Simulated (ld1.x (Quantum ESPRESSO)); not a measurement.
# Tellurium: generating and testing an RRKJ potential

Aim: build the potential from the settings below, then test how well it stands in for the atom: other configurations, scattering, ghost states and the plane-wave cutoff that it needs.

Program: ld1.x (Quantum ESPRESSO) 7.5. Reference atom: LDA (PW92), scalar-relativistic, spherical and spin-unpolarised. All values are calculated.

### 1 Settings

Typed settings, in words:

```
element                        : tellurium (Te, Z = 52)
type                           : norm-conserving RRKJ (Kleinman–Bylander form)
frozen core                    : [Ar] 3d10
valence charge                 : 24
reference configuration        : 4s2 4p6 4d10 5s2 5p4
partial waves                  : 4p (bound): rc 1.40 bohr; 4d (bound): rc 1.10 bohr; 4s (bound): rc 1.20 bohr
occupied shells without a wave : 5p, 5s
local potential                : the s channel
core correction                : Bessel-smoothed model core, default radius (core density twice the valence density)
```

An earlier all-electron run gives the scale for the radii.

All-electron outer shells of the reference configuration (LDA (PW92), scalar-relativistic, ld1.x):

```tsv
shell	level (eV)	outermost node (bohr)	outermost maximum (bohr)
3p	-803.46	0.13	0.29
3d	-560.30	–	0.24
4s	-163.99	0.38	0.70
4p	-114.20	0.38	0.74
4d	-41.70	0.36	0.81
5s	-15.36	0.91	1.77
5p	-6.11	1.00	2.17
```

### 2 Generation

Input file Te.in:

```
 &input
   title='Te', zed=52., rel=1, dft='PW', iswitch=3,
   config='[Kr] 4d10 5s2 5p4',
   nld=3, rlderiv=1.55, eminld=-14.0, emaxld=5.0, deld=0.04
 /
 &inputp
   pseudotype=2, tm=.false., lloc=0,
   nlcc=.true., new_core_ps=.true.,
   file_pseudopw='Te.UPF', file_wfcaegen='ae.wfc', file_wfcncgen='nc.wfc', file_beta='beta', file_chi='chi'
 /
3
4P  2  1   6.00   0.00  1.40  1.40  0.0
4D  3  2  10.00   0.00  1.10  1.10  0.0
4S  1  0   2.00   0.00  1.20  1.20  0.0
 &test
   configts(1)='4s2 4p6 4d10 5s2 5p4'
 /
```

Command:

```bash
$ ld1.x < Te.in > Te.out
```

The output, Te.out (without the banner and most projector matrices):

```text
     Program LD1 v.7.5
     --------------------------- All-electron run ----------------------------

     Te
     scalar relativistic calculation

     atomic number is 52.00
     dft =PW   lsd =0 sic =0 latt =0  beta=0.20 tr2=1.0E-14
     Exchange-correlation= PW
                           (   1   4   0   0   0   0   0)
     mesh =1245 r(mesh) =  99.36066 a.u. xmin = -7.00 dx = 0.01250
     1 Ry =  13.60569312 eV, c = 137.03599908

     n l     nl                  e(Ry)          e(Ha)          e(eV)
     1 0     1S 1( 2.00)     -2322.0749     -1161.0374    -31593.4379
     2 0     2S 1( 2.00)      -356.1607      -178.0804     -4845.8134
     2 1     2P 1( 6.00)      -319.9065      -159.9533     -4352.5498
     3 0     3S 1( 2.00)       -70.8393       -35.4197      -963.8184
     3 1     3P 1( 6.00)       -59.0535       -29.5268      -803.4642
     4 0     4S 1( 2.00)       -12.0534        -6.0267      -163.9953
     4 1     4P 1( 6.00)        -8.3933        -4.1967      -114.1969
     3 2     3D 1(10.00)       -41.1810       -20.5905      -560.2962
     4 2     4D 1(10.00)        -3.0649        -1.5325       -41.7006
     5 0     5S 1( 2.00)        -1.1288        -0.5644       -15.3576
     5 1     5P 1( 4.00)        -0.4492        -0.2246        -6.1111

     final scf error:  9.6E-15 reached in  36 iterations

     Etot =  -13577.696645 Ry,   -6788.848323 Ha, -184733.973871 eV

     Ekin =   14222.642565 Ry,    7111.321283 Ha,  193508.910144 eV
     Encl =  -32856.295653 Ry,  -16428.147827 Ha, -447032.675818 eV
     Eh   =    5395.634599 Ry,    2697.817299 Ha,   73411.348555 eV
     Exc  =    -339.678156 Ry,    -169.839078 Ha,   -4621.556751 eV

     normalization and overlap integrals

     s(1S/1S) =  1.000000  <r> =   0.0278  <r2> =    0.0010  r(max) =   0.0181
     s(2S/2S) =  1.000000  <r> =   0.1200  <r2> =    0.0170  r(max) =   0.1014
     s(2P/2P) =  1.000000  <r> =   0.1048  <r2> =    0.0134  r(max) =   0.0810
     s(3S/3S) =  1.000000  <r> =   0.3226  <r2> =    0.1190  r(max) =   0.2934
     s(3P/3P) =  1.000000  <r> =   0.3206  <r2> =    0.1192  r(max) =   0.2861
     s(4S/4S) =  1.000000  <r> =   0.7647  <r2> =    0.6613  r(max) =   0.7038
     s(4P/4P) =  1.000000  <r> =   0.8213  <r2> =    0.7700  r(max) =   0.7399
     s(3D/3D) =  1.000000  <r> =   0.2970  <r2> =    0.1045  r(max) =   0.2372
     s(4D/4D) =  1.000000  <r> =   0.9732  <r2> =    1.1146  r(max) =   0.8076
     s(5S/5S) =  1.000000  <r> =   2.0760  <r2> =    4.9007  r(max) =   1.7749
     s(5P/5P) =  1.000000  <r> =   2.6628  <r2> =    8.2316  r(max) =   2.1679

     ------------------------ End of All-electron run ------------------------

     --------------------- Generating NC pseudopotential ---------------------

      Generating local pot.: lloc=0, matching radius rcloc =   1.2000

      Computing core charge for nlcc:

       r > 0.50 : true rho core
      Core charge pseudized with two Bessel functions
      Integrated core pseudo-charge :  24.29

      Wfc   4P  rcut= 1.417  Estimated cut-off energy=       92.84 Ry
      This function has    0 nodes for 0 < r <    1.417

      Wfc   4D  rcut= 1.104  Estimated cut-off energy=      192.28 Ry
      This function has    0 nodes for 0 < r <    1.104

     ------------------- End of pseudopotential generation -------------------

     [... the all-electron block is printed once more ...]


     Computing logarithmic derivative in   1.55663

       Warning: n=2, l=1 expected 0 nodes, found 1
       Setting wfc to zero for this iteration
       (This warning will only be printed once per wavefunction)

       Warning: n=2, l=0 expected 1 nodes, found 2
       Setting wfc to zero for this iteration
       (This warning will only be printed once per wavefunction)

       Warning: n=3, l=1 expected 1 nodes, found 2
       Setting wfc to zero for this iteration
       (This warning will only be printed once per wavefunction)

     Computing logarithmic derivative in   1.55663
     Computing the partial wave expansion
       no projector for channel:   0
     R is outside the sphere for l=    1 j= 0.00
     R is outside the sphere for l=    2 j= 0.00

     ---------------------- Testing the pseudopotential ----------------------

     Te
     scalar relativistic calculation

     atomic number is 52.00   valence charge is 24.00
     dft =PW   lsd =0 sic =0 latt =0  beta=0.20 tr2=1.0E-14
     mesh =1245 r(mesh) =  99.36066 xmin = -7.00 dx = 0.01250

     n l     nl             e AE (Ry)        e PS (Ry)    De AE-PS (Ry)
     1 0     4S   1( 2.00)      -12.05343      -12.05343       -0.00001
     2 1     4P   1( 6.00)       -8.39332       -8.39331       -0.00000
     3 2     4D   1(10.00)       -3.06494       -3.06497        0.00003
     2 0     5S   1( 2.00)       -1.12876       -1.43007        0.30131  !
     3 1     5P   1( 4.00)       -0.44916       -0.54878        0.09962  !

     eps = 1.0E-15  iter = 24

     Etot =  -13577.696645 Ry,   -6788.848323 Ha, -184733.973871 eV
     Etotps =  -660.274755 Ry,    -330.137377 Ha,   -8983.495691 eV

     Ekin =     198.211301 Ry,      99.105650 Ha,    2696.802134 eV
     Encl =   -1123.693991 Ry,    -561.846996 Ha,  -15288.635606 eV
     Ehrt =     454.299629 Ry,     227.149815 Ha,    6181.061340 eV
     Ecxc =    -157.464860 Ry,     -78.732430 Ha,   -2142.418562 eV
     (Ecc =    -105.797676 Ry,     -52.898838 Ha,   -1439.450713 eV)
     Epseu=     -31.626834 Ry,     -15.813417 Ha,    -430.304997 eV

     ---------------------- End of pseudopotential test ----------------------
```

It took 3.1 s on 1 thread, shared host. This counts the later configuration tests of the new file too.

Partial waves on a coarse radial grid (AE all-electron, PS pseudo):

```tsv
r (bohr)	4s AE	4s PS
0.070	0.4852	0.1439
0.140	-0.0193	0.2882
0.210	-0.6870	0.4332
0.280	-0.6942	0.5787
0.350	-0.2542	0.7236
0.420	0.3058	0.8651
0.490	0.7885	0.9971
0.560	1.1193	1.1104
0.630	1.2960	1.1935
0.700	1.3472	1.2348
0.770	1.3097	1.2271
0.840	1.2167	1.1708
0.910	1.0942	1.0752
0.980	0.9608	0.9554
1.050	0.8283	0.8274
1.120	0.7039	0.7039
1.190	0.5914	0.5914
1.260	0.4924	0.4924
1.330	0.4068	0.4068
1.400	0.3340	0.3340
1.470	0.2728	0.2728
1.540	0.2219	0.2219
1.610	0.1798	0.1798
1.680	0.1452	0.1452
1.750	0.1169	0.1169
1.820	0.0939	0.0939
```

(Continued in part 2 of 2.)
